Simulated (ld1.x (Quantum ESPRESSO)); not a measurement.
# Pseudopotential generation for Os: ultrasoft, LDA (PW92), part 2 of 2

Task: generate the file, and judge it by its errors in other configurations, its logarithmic derivatives, its ghosts and its cutoff.

ld1.x (Quantum ESPRESSO) 7.5; LDA (PW92), scalar-relativistic. The steps go on from the part before.

### Step 3. Testing the new file in other configurations

Input file Os.test.in:

```
 &input
   title='Os', zed=76., rel=1, dft='PW', iswitch=2,
   config='[Xe] 4f14 5d6 6s2 6p0'
 /
 &test
   file_pseudo='Os.UPF', nconf=10,
   configts(1)='5s2 5p6 5d6 6s2 6p0',
   configts(2)='5s2 5p6 5d6 6s1 6p0',
   configts(3)='5s2 5p6 5d6 6s0 6p0',
   configts(4)='5s2 5p6 5d5 6s0 6p0',
   configts(5)='5s1 5p6 5d6 6s2 6p0',
   configts(6)='5s2 5p6 5d6 6s0 6p1',
   configts(7)='5s2 5p6 5d7 6s1 6p0',
   configts(8)='5s2 5p6 5d6 6s0 6p2',
   configts(9)='5s2 5p6 5d6 6s2 6p0', lsdts(9)=1,
   configts(10)='5s2 5p6 5d6 6s1 6p0', lsdts(10)=1
 /
```

Started as:

```bash
$ ld1.x < Os.test.in > Os.test.out
```

Os.test.out, the pseudopotential blocks, each with the warnings that came before it:

```text
     ---------------------- Testing the pseudopotential ----------------------

     Os
     scalar relativistic calculation

     atomic number is 76.00   valence charge is 16.00
     dft =PW   lsd =0 sic =0 latt =0  beta=0.20 tr2=1.0E-14
     mesh =1275 r(mesh) =  98.91557 xmin = -7.00 dx = 0.01250

     n l     nl             e AE (Ry)        e PS (Ry)    De AE-PS (Ry)
     1 0     5S   1( 2.00)       -6.74995       -6.84674        0.09680  !
     2 1     5P   1( 6.00)       -3.75245       -3.84132        0.08887  !
     3 2     5D   1( 6.00)       -0.47492       -0.54632        0.07140  !
     2 0     6S   1( 2.00)       -0.46884       -0.39176       -0.07708  !
     3 1     6P   1( 0.00)       -0.10237       -0.08823       -0.01413  !

     eps = 2.1E-15  iter = 20

     Etot =  -34488.030947 Ry,  -17244.015474 Ha, -469233.565485 eV
     Etotps =  -183.068182 Ry,     -91.534091 Ha,   -2490.769506 eV

     Ekin =      42.627415 Ry,      21.313708 Ha,     579.975533 eV
     Encl =    -394.479095 Ry,    -197.239547 Ha,   -5367.161510 eV
     Ehrt =     147.877349 Ry,      73.938675 Ha,    2011.973831 eV
     Ecxc =     -18.010482 Ry,      -9.005241 Ha,    -245.045096 eV
     Epseu=      38.916631 Ry,      19.458315 Ha,     529.487735 eV

     ---------------------- End of pseudopotential test ----------------------

     ---------------------- Testing the pseudopotential ----------------------

     Os
     [...]
     n l     nl             e AE (Ry)        e PS (Ry)    De AE-PS (Ry)
     1 0     5S   1( 2.00)       -7.34655       -7.40172        0.05517  !
     2 1     5P   1( 6.00)       -4.35031       -4.39780        0.04749  !
     3 2     5D   1( 6.00)       -1.05852       -1.09317        0.03466  !
     2 0     6S   1( 1.00)       -0.98983       -0.86585       -0.12398  !
     3 1     6P   1( 0.00)       -0.53660       -0.47559       -0.06101  !

     eps = 6.1E-15  iter = 26

     Etot =  -34487.306565 Ry,  -17243.653282 Ha, -469223.709761 eV
     Etotps =  -182.443944 Ry,     -91.221972 Ha,   -2482.276313 eV
     dEtot_ae =       0.724382 Ry
     dEtot_ps =       0.624238 Ry,   Delta E=       0.100144 Ry

     [...]
     ---------------------- End of pseudopotential test ----------------------

     ---------------------- Testing the pseudopotential ----------------------

     Os
     [...]
     n l     nl             e AE (Ry)        e PS (Ry)    De AE-PS (Ry)
     1 0     5S   1( 2.00)       -8.01898       -8.03583        0.01685  !
     2 1     5P   1( 6.00)       -5.02248       -5.03179        0.00931  !
     3 2     5D   1( 6.00)       -1.70725       -1.70757        0.00032
     2 0     6S   1( 0.00)       -1.55618       -1.38181       -0.17437  !
     3 1     6P   1( 0.00)       -1.02423       -0.90712       -0.11711  !

     eps = 4.2E-15  iter = 10

     Etot =  -34486.036814 Ry,  -17243.018407 Ha, -469206.433923 eV
     Etotps =  -181.322416 Ry,     -90.661208 Ha,   -2467.017145 eV
     dEtot_ae =       1.994133 Ry
     dEtot_ps =       1.745766 Ry,   Delta E=       0.248367 Ry

     [...]
     ---------------------- End of pseudopotential test ----------------------

     ---------------------- Testing the pseudopotential ----------------------

     Os
     [...]
     n l     nl             e AE (Ry)        e PS (Ry)    De AE-PS (Ry)
     1 0     5S   1( 2.00)       -9.01186       -9.04284        0.03098  !
     2 1     5P   1( 6.00)       -5.99609       -6.01585        0.01975  !
     3 2     5D   1( 5.00)       -2.59447       -2.59939        0.00493
     2 0     6S   1( 0.00)       -2.26474       -2.06661       -0.19813  !
     3 1     6P   1( 0.00)       -1.63467       -1.48020       -0.15448  !

     eps = 4.6E-15  iter = 16

     Etot =  -34483.893843 Ry,  -17241.946922 Ha, -469177.277317 eV
     Etotps =  -179.176785 Ry,     -89.588393 Ha,   -2437.824352 eV
     dEtot_ae =       4.137104 Ry
     dEtot_ps =       3.891397 Ry,   Delta E=       0.245707 Ry

     [...]
     ---------------------- End of pseudopotential test ----------------------

     Warning: n=1, l=0 expected 0 nodes, found 1
     ---------------------- Testing the pseudopotential ----------------------

     Os
     [...]
     n l     nl             e AE (Ry)        e PS (Ry)    De AE-PS (Ry)
     1 0     5S   1( 1.00)       -7.77558       -7.86701        0.09142  !
     2 1     5P   1( 6.00)       -4.72523       -4.79901        0.07378  !
     3 2     5D   1( 6.00)       -1.29718       -1.34613        0.04895  !
     2 0     6S   1( 2.00)       -1.08222       -0.96602       -0.11620  !
     3 1     6P   1( 0.00)       -0.58797       -0.52112       -0.06685  !

     eps = 2.8E-15  iter = 34

     Etot =  -34480.787307 Ry,  -17240.393654 Ha, -469135.010743 eV
     Etotps =  -175.717447 Ry,     -87.858723 Ha,   -2390.757657 eV
     dEtot_ae =       7.243640 Ry
     dEtot_ps =       7.350735 Ry,   Delta E=      -0.107095 Ry

     [...]
     ---------------------- End of pseudopotential test ----------------------

     ---------------------- Testing the pseudopotential ----------------------

     Os
     [...]
     n l     nl             e AE (Ry)        e PS (Ry)    De AE-PS (Ry)
     1 0     5S   1( 2.00)       -7.46352       -7.53008        0.06656  !
     2 1     5P   1( 6.00)       -4.46668       -4.52510        0.05842  !
     3 2     5D   1( 6.00)       -1.16298       -1.20799        0.04501  !
     2 0     6S   1( 0.00)       -1.06564       -0.94297       -0.12268  !
     3 1     6P   1( 1.00)       -0.59926       -0.53983       -0.05944  !

     eps = 7.8E-15  iter = 18

     Etot =  -34486.847492 Ry,  -17243.423746 Ha, -469217.463762 eV
     Etotps =  -182.048161 Ry,     -91.024080 Ha,   -2476.891410 eV
     dEtot_ae =       1.183455 Ry
     dEtot_ps =       1.020021 Ry,   Delta E=       0.163434 Ry

     [...]
     ---------------------- End of pseudopotential test ----------------------

     ---------------------- Testing the pseudopotential ----------------------

     Os
     [...]
     n l     nl             e AE (Ry)        e PS (Ry)    De AE-PS (Ry)
     1 0     5S   1( 2.00)       -6.57890       -6.63176        0.05286  !
     2 1     5P   1( 6.00)       -3.59178       -3.63842        0.04664  !
     3 2     5D   1( 7.00)       -0.36207       -0.39800        0.03593  !
     2 0     6S   1( 1.00)       -0.41842       -0.33088       -0.08754  !
     3 1     6P   1( 0.00)       -0.08136       -0.06385       -0.01750  !

     eps = 1.6E-15  iter = 23

     Etot =  -34488.005115 Ry,  -17244.002558 Ha, -469233.214020 eV
     Etotps =  -183.178089 Ry,     -91.589045 Ha,   -2492.264869 eV
     dEtot_ae =       0.025832 Ry
     dEtot_ps =      -0.109907 Ry,   Delta E=       0.135739 Ry

     [...]
     ---------------------- End of pseudopotential test ----------------------

     ---------------------- Testing the pseudopotential ----------------------

     Os
     [...]
     n l     nl             e AE (Ry)        e PS (Ry)    De AE-PS (Ry)
     1 0     5S   1( 2.00)       -6.99680       -7.10643        0.10963  !
     2 1     5P   1( 6.00)       -3.99937       -4.10055        0.10118  !
     3 2     5D   1( 6.00)       -0.70053       -0.78551        0.08498  !
     2 0     6S   1( 0.00)       -0.63259       -0.55164       -0.08095  !
     3 1     6P   1( 2.00)       -0.21715       -0.19817       -0.01899  !

     eps = 3.2E-15  iter = 25

     Etot =  -34487.249860 Ry,  -17243.624930 Ha, -469222.938255 eV
     Etotps =  -182.412375 Ry,     -91.206188 Ha,   -2481.846802 eV
     dEtot_ae =       0.781087 Ry
     dEtot_ps =       0.655807 Ry,   Delta E=       0.125280 Ry

     [...]
     ---------------------- End of pseudopotential test ----------------------

     ---------------------- Testing the pseudopotential ----------------------

     Os
     [...]
     n l     nl             e AE (Ry)        e PS (Ry)    De AE-PS (Ry)
     1 0     5S   1( 1.00)       -6.79181       -6.90677        0.11497  !
     2 1     5P   1( 3.00)       -3.80779       -3.91082        0.10303  !
     3 2     5D   1( 5.00)       -0.53772       -0.61661        0.07890  !
     2 0     6S   1( 1.00)       -0.50492       -0.42326       -0.08166  !
     3 1     6P   1( 0.00)       -0.11667       -0.09804       -0.01863  !
     1 0     5S   2( 1.00)       -6.67198       -6.74286        0.07088  !
     2 1     5P   2( 3.00)       -3.65998       -3.72779        0.06781  !
     3 2     5D   2( 1.00)       -0.38067       -0.44082        0.06015  !
     2 0     6S   2( 1.00)       -0.41881       -0.35096       -0.06784  !
     3 1     6P   2( 0.00)       -0.08546       -0.07881       -0.00665  !

     eps = 2.1E-15  iter = 22

     Etot =  -34488.187070 Ry,  -17244.093535 Ha, -469235.689643 eV
     Etotps =  -183.243041 Ry,     -91.621521 Ha,   -2493.148583 eV
     dEtot_ae =      -0.156123 Ry
     dEtot_ps =      -0.174859 Ry,   Delta E=       0.018736 Ry

     [...]
     ---------------------- End of pseudopotential test ----------------------

     ---------------------- Testing the pseudopotential ----------------------

     Os
     [...]
     n l     nl             e AE (Ry)        e PS (Ry)    De AE-PS (Ry)
     1 0     5S   1( 1.00)       -7.38660       -7.45575        0.06914  !
     2 1     5P   1( 3.00)       -4.40486       -4.46228        0.05742  !
     3 2     5D   1( 5.00)       -1.12841       -1.16467        0.03626  !
     2 0     6S   1( 1.00)       -1.04484       -0.91556       -0.12928  !
     3 1     6P   1( 0.00)       -0.57089       -0.50225       -0.06864  !
     1 0     5S   2( 1.00)       -7.26004       -7.28363        0.02359  !
     2 1     5P   2( 3.00)       -4.24646       -4.26831        0.02185  !
     3 2     5D   2( 1.00)       -0.93492       -0.95823        0.02331  !
     2 0     6S   2( 0.00)       -0.88884       -0.77132       -0.11752  !
     3 1     6P   2( 0.00)       -0.47152       -0.41984       -0.05168  !

     eps = 6.3E-15  iter = 15

     Etot =  -34487.535458 Ry,  -17243.767729 Ha, -469226.824012 eV
     Etotps =  -182.683235 Ry,     -91.341617 Ha,   -2485.532028 eV
     dEtot_ae =       0.495489 Ry
     dEtot_ps =       0.384948 Ry,   Delta E=       0.110542 Ry

     [...]
     ---------------------- End of pseudopotential test ----------------------
```

The tests as a table, with energies relative to 5s2 5p6 5d6 6s2 6p0. Spin-polarised rows fill open shells by Hund's rule and count from the unpolarised reference. A star marks tests that logged a warning.

```tsv
valence configuration	charge	ΔE all-electron (eV)	error AE − PS (meV)
5s2 5p6 5d6 6s1 6p0	+1	9.856	+1363
5s2 5p6 5d6 6s0 6p0	+2	27.132	+3379
5s2 5p6 5d5 6s0 6p0	+3	56.288	+3343
5s1 5p6 5d6 6s2 6p0 *	+1	98.555	-1457
5s2 5p6 5d6 6s0 6p1	+1	16.102	+2224
5s2 5p6 5d7 6s1 6p0	0	0.351	+1847
5s2 5p6 5d6 6s0 6p2	0	10.627	+1705
5s2 5p6 5d6 6s2 6p0 (spin-polarised)	0	-2.124	+255
5s2 5p6 5d6 6s1 6p0 (spin-polarised)	+1	6.741	+1504
```

### Step 4. Scattering by logarithmic derivatives

Taken from the files of the generation run. The phase is arctan(r·u′/u) with u = r·R, unwrapped, with energies in Ry. A pole is an energy at which the radial function vanishes at the test radius. The pseudo phase is shifted by a multiple of π to meet the all-electron one at the reference energy. Levels narrower than the energy grid can be missing from the poles. Left out: s, p, where the overlap operator is not positive , so their phases aren't trusted. The last column is the largest difference on the grid between −1 and +1 Ry.

```tsv
channel	radius (bohr)	reference (Ry)	poles AE	poles PS	window around the reference with phases within 0.05 rad (Ry)	largest difference near zero (rad)
d	2.46	-0.47	0.17	0.09	not even at the reference energy	0.276
```

Phases (rad) along the scan:

| E (Ry) | d AE | d PS |
| --- | --- | --- |
| -9.00 | 1.434 | 1.433 |
| -8.52 | 1.430 | 1.429 |
| -8.04 | 1.425 | 1.425 |
| -7.56 | 1.421 | 1.420 |
| -7.08 | 1.415 | 1.415 |
| -6.60 | 1.410 | 1.409 |
| -6.12 | 1.403 | 1.402 |
| -5.64 | 1.395 | 1.394 |
| -5.16 | 1.387 | 1.385 |
| -4.68 | 1.376 | 1.375 |
| -4.20 | 1.364 | 1.362 |
| -3.72 | 1.349 | 1.347 |
| -3.24 | 1.329 | 1.326 |
| -2.76 | 1.303 | 1.298 |
| -2.28 | 1.264 | 1.257 |
| -1.80 | 1.198 | 1.184 |
| -1.32 | 1.050 | 1.010 |
| -0.84 | 0.413 | 0.137 |
| -0.36 | -1.212 | -1.310 |
| 0.12 | -1.555 | -1.582 |
| 0.60 | -1.677 | -1.693 |
| 1.08 | -1.759 | -1.773 |
| 1.56 | -1.841 | -1.856 |
| 2.04 | -1.947 | -1.970 |
| 2.52 | -2.125 | -2.169 |
| 3.00 | -2.511 | -2.618 |
| 3.48 | -3.336 | -3.496 |
| 3.96 | -4.029 | -4.108 |
| 4.44 | -4.323 | -4.366 |
| 4.92 | -4.464 | -4.500 |

### Step 5. Plane-wave convergence, by spherical Bessel functions

A separate test, outside the generator: the pseudo-atom's Hamiltonian at the reference potential is diagonalised in spherical Bessel functions j_l(qr) that vanish at 20 bohr, with q² up to the cutoff.

Even at 400 Ry an occupied level stays 58 mRy from its reference, so no cutoffs are read; the levels have long settled, so the basis size isn't the cause: the level found isn't the valence state, or the test fails for this file. The overlap operator is not positive in s, p (lowest eigenvalue -0.224), so the test is not defined there. The ghost test is not conclusive.

### Step 6. Results

This closing draws on all 2 parts.

```
                                                quantity                               value
                                                 cutoffs                      not determined
                                            bound ghosts                      not determined
                       largest miss of a reference level                       1317 meV (5s)
         largest test error (AE − PS), unpolarised tests  +3379 meV, for 5s2 5p6 5d6 6s0 6p0
largest phase difference near zero energy, channels read                           0.276 rad
         lowest eigenvalue of the overlap (Bessel basis)                          -0.224 (p)
```

The overlap operator is not positive definite in s, p, so a plane-wave run would break down once the basis is large enough. Already in the reference configuration the 5s level is off by 1317 meV. By total energies transferability is poor: the largest error is 3379 meV on 27.1 eV, for 5s2 5p6 5d6 6s0 6p0. Even at 400 Ry an occupied level stays 58 mRy from its reference, so no cutoffs are read; the levels have long settled, so the basis size isn't the cause: the level found isn't the valence state, or the test fails for this file. Ghosts could not be judged. Near zero energy the largest phase difference among the channels read is 0.28 rad, in the d channel. All of this concerns the isolated atom, not yet a solid.

Run time: the calculation behind this took 3.1 s on one thread of Arm Neoverse V1. The machine was shared with other jobs, which can slow a run.
